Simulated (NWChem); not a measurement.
# tert-butylamine (C4H11N); SMILES CC(N)(C)C

```xyz
16

C      1.5184     0.1979     0.0000
C     -0.0111    -0.0152     0.0000
C     -0.6256     0.6179    -1.2587
C     -0.6256     0.6179     1.2587
N     -0.3831    -1.4434     0.0000
H      1.7910     1.2745     0.0000
H      1.9786    -0.2652     0.8981
H      1.9786    -0.2652    -0.8981
H     -1.7209     0.4528    -1.2738
H     -0.4287     1.7080    -1.2983
H     -0.1990     0.1636    -2.1779
H     -1.7209     0.4528     1.2738
H     -0.1990     0.1636     2.1779
H     -0.4287     1.7080     1.2983
H      0.0471    -1.8997     0.8174
H      0.0471    -1.8997    -0.8174
```
Atoms are numbered in this order, from 1.

Computed with NWChem. Coordinates come from a PBE-D3(BJ)/def2-SVP optimisation. Total energies compare along this basis series because the functional is fixed.

| level | basis functions | energy (Ha) | highest occupied level (eV) | orbital gap (eV) | dipole (D) |
|---|---|---|---|---|---|
| TPSS/def2-SVP | 125 | -213.6833 | -5.24 | 6.08 | 1.16 |
| TPSS/def2-SVPD | 188 | -213.7008 | -5.59 | 5.62 | 1.22 |
| TPSS/def2-TZVP | 221 | -213.9158 | -5.54 | 5.81 | 1.20 |
| TPSS/def2-TZVPP | 309 | -213.9200 | -5.55 | 5.82 | 1.17 |
